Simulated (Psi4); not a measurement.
**B2PLYP/cc-pVDZ (density fitting for correlation) run of BSiN2H5 (SMILES N[SiH]1BN1)**

Aim: the vertical ionisation energy of BSiN2H5 at B2PLYP/cc-pVDZ (density fitting for correlation), from 2 runs. 

The results are computed with Psi4 1.11.

2 further runs of the same task are left out: 2 set aside as unsound or not needed. Runs told in other sessions of the task aren't counted.

### Step 1. The structure to begin with

BSiN2H5 has 9 atoms, charge 0, and is taken as a singlet. SMILES: `N[SiH]1BN1`. The coordinates come from a PBE0-D4/def2-TZVP relaxation. This is one conformer, not always the lowest.

Bond lengths: N1–Si2 1.702 Å, Si2–B3 1.914 Å, Si2–N4 1.755 Å, B3–N4 1.389 Å, N1–H5 1.006 Å, N1–H6 1.005 Å, Si2–H7 1.482 Å, B3–H8 1.190 Å, N4–H9 1.011 Å. Some angles: N1–Si2–B3 127.2°, N1–Si2–N4 121.8°, B3–Si2–N4 44.2°, Si2–B3–N4 61.8°, Si2–N4–B3 74.0°, N1–Si2–H7 105.5°, B3–Si2–H7 127.1°, N4–Si2–H7 113.4°, Si2–N1–H5 122.6°, Si2–N1–H6 123.2°.

### Step 2. The energy at B2PLYP/cc-pVDZ (density fitting for correlation)

Input file bh5n2si.py:

```python
import psi4

psi4.set_memory(2200000000)
psi4.set_num_threads(1)
psi4.core.set_output_file('run.log', False)

molecule = psi4.geometry("""
0 1
N
Si 1 1.70207
B 2 1.914206 1 127.23337
N 3 1.389339 2 61.77956 1 99.73395
H 1 1.00553 2 122.55607 4 -107.4643
H 1 1.005143 5 112.85974 2 -166.95653
H 2 1.482017 1 105.47236 6 -170.86196
H 3 1.190185 4 134.38438 2 178.29311
H 4 1.010714 3 135.16131 8 -0.87641
symmetry c1
""")

options = {'basis': 'cc-pVDZ', 'puream': True, 'e_convergence': 1e-09, 'd_convergence': 1e-08, 'scf_type': 'pk', 'dft_radial_points': 99, 'dft_spherical_points': 590, 'num_frozen_docc': 8}
psi4.set_options(options)

energy_value, wavefunction = psi4.energy('b2plyp', return_wfn=True)
print('E =', round(energy_value, 9))
```

On the command line:

```
$ python bh5n2si.py
```

run.log:

```text
[...]
  Running in c1 symmetry.
[...]
  Nuclear repulsion =  149.962672959193327
[...]
  Multiplicity = 1
[...]
  Nalpha       = 19
  Nbeta        = 19
[...]
    Number of basis functions: 85
[...]
   @RKS iter   1:  -426.16502446204180   -3.12044e-01   9.02378e-03 ADIIS/DIIS
[...]
   @RKS iter  12:  -426.43243197647462   -2.10321e-12   2.97535e-09 DIIS
[...]
    Orbital Energies [Eh]
    ---------------------
    Doubly Occupied:
       1A    -67.254525     2A    -14.830676     3A    -14.820986
       4A     -7.102697     5A     -5.640688     6A     -3.896095
       7A     -3.894324     8A     -3.893204     9A     -0.984552
      10A     -0.959569    11A     -0.652274    12A     -0.571215
      13A     -0.554737    14A     -0.496979    15A     -0.441276
      16A     -0.399301    17A     -0.348278    18A     -0.331307
      19A     -0.273076
[...]
  @RKS Final Energy:  -426.43243197647462
   => Energetics <=
    Nuclear Repulsion Energy =            149.9626729591933270
    One-Electron Energy =                -884.1267650810651730
    Two-Electron Energy =                 327.2217268338949907
    DFT Exchange-Correlation Energy =     -19.4900666884977625
    Empirical Dispersion Energy =           0.0000000000000000
    VV10 Nonlocal Energy =                  0.0000000000000000
    Total Energy =                       -426.4324319764746178
[...]
 Multipole Moments:
 ------------------------------------------------------------------------------------
     Multipole            Electronic (a.u.)      Nuclear  (a.u.)        Total (a.u.)
 ------------------------------------------------------------------------------------
 L = 1.  Multiply by 2.5417464519 to convert [e a0] to [Debye]
 Dipole X            :         -0.2359834            0.8197576            0.5837742
 Dipole Y            :         -0.9886371            1.1019657            0.1133287
 Dipole Z            :          1.6071782           -2.1668282           -0.5596499
 Magnitude           :                                                    0.8166050
[...]
```

On the terminal:

```text
E = -426.603999017
```

It took 17 s on 1 thread of AMD EPYC 9R45 (Zen 5), shared host; peak memory 1.5 GiB.

### Step 3. The doublet cation

Input file run.py:

```python
import psi4

psi4.set_memory(2200000000)
psi4.set_num_threads(1)
psi4.core.set_output_file('output.dat', False)

mol = psi4.geometry("""
1 2
N     -0.637800     1.588100     0.218200
Si     0.258900     0.175500     0.530500
B     -0.233900    -1.625800     0.110200
N      0.650500    -0.971600    -0.738400
H     -0.221300     2.503300     0.212900
H     -1.561800     1.577300    -0.177300
H      1.441200     0.620900     1.305200
H     -0.741300    -2.702400     0.114400
H      1.134000    -1.211600    -1.592900
symmetry c1
""")

options = {'basis': 'cc-pVDZ', 'reference': 'uks', 'puream': True, 'e_convergence': 1e-09, 'd_convergence': 1e-08, 'scf_type': 'pk', 'dft_radial_points': 99, 'dft_spherical_points': 590, 'num_frozen_docc': 8, 'maxiter': 100}
psi4.set_options(options)

e_tot, wfn = psi4.energy("b2plyp", molecule=mol, return_wfn=True)
print('E =', round(e_tot, 9))
```

On the command line:

```
$ python run.py
```

output.dat:

```text
[...]
  Running in c1 symmetry.
[...]
  Nuclear repulsion =  149.962674332369971
[...]
  Multiplicity = 2
[...]
  Nalpha       = 19
  Nbeta        = 18
[...]
    Number of basis functions: 85
[...]
   @UKS iter   1:  -425.92094474898204   -6.79640e-02   7.96514e-03 ADIIS/DIIS
[...]
   @UKS iter  18:  -426.12141798431088   -1.08571e-11   7.38573e-09 DIIS
[...]
   @S^2 Observed:                7.662761299E-01
[...]
    Orbital Energies [Eh]
    ---------------------
    Alpha Occupied:
       1A    -67.520311     2A    -15.087062     3A    -15.071860
       4A     -7.378613     5A     -5.906237     6A     -4.162585
       7A     -4.159833     8A     -4.157858     9A     -1.243504
      10A     -1.203409    11A     -0.914601    12A     -0.805776
      13A     -0.788290    14A     -0.743384    15A     -0.679298
      16A     -0.645258    17A     -0.592326    18A     -0.585981
      19A     -0.557626
    Alpha Virtual:
      20A     -0.178700    21A     -0.135121    22A     -0.086452
      23A     -0.072583    24A     -0.029661    25A     -0.018615
[...]
  @UKS Final Energy:  -426.12141798431088
   => Energetics <=
    Nuclear Repulsion Energy =            149.9626743323699714
    One-Electron Energy =                -874.6905561466375048
    Two-Electron Energy =                 317.9366068161102135
    DFT Exchange-Correlation Energy =     -19.3301429861535397
    Empirical Dispersion Energy =           0.0000000000000000
    VV10 Nonlocal Energy =                  0.0000000000000000
    Total Energy =                       -426.1214179843108809
  UHF NO Occupations:
  HONO-2 :   17  A 1.9992832
  HONO-1 :   18  A 1.9933659
[...]
 Multipole Moments:
 ------------------------------------------------------------------------------------
     Multipole            Electronic (a.u.)      Nuclear  (a.u.)        Total (a.u.)
 ------------------------------------------------------------------------------------
 L = 1.  Multiply by 2.5417464519 to convert [e a0] to [Debye]
 Dipole X            :         -0.2166659            0.0213621           -0.1953038
 Dipole Y            :         -2.4279308            2.4761916            0.0482608
 Dipole Z            :          0.3096653           -0.6704448           -0.3607795
 Magnitude           :                                                    0.4130793
[...]
```

The script printed:

```text
E = -426.289440659
```

Wall time 36 s (1 thread of AMD EPYC 9R45 (Zen 5), shared host); peak memory 1.5 GiB.

### Step 4. Outcome

Level: B2PLYP/cc-pVDZ (density fitting for correlation), 8 core orbitals frozen.

```
                                                                quantity          value
                                           singlet BSiN2H5: total energy  -426.60400 Eh
                      singlet BSiN2H5: HOMO energy (SCF part's orbitals)       -7.43 eV
                      singlet BSiN2H5: LUMO energy (SCF part's orbitals)        1.59 eV
                    singlet BSiN2H5: HOMO–LUMO gap (SCF part's orbitals)        9.02 eV
                                            doublet cation: total energy  -426.28944 Eh
doublet cation: HOMO energy (SCF part's orbitals) (highest over α and β)      -14.32 eV
 doublet cation: LUMO energy (SCF part's orbitals) (lowest over α and β)       -9.49 eV
                                                    doublet cation: ⟨S²⟩          0.766
                      vertical ionisation energy (to the doublet cation)       8.560 eV
```

What this shows: Removing an electron at fixed nuclei costs 8.56 eV (197 kcal/mol). −ε(HOMO) before ionisation, 7.43 eV, is 1.13 eV below this ionisation energy.
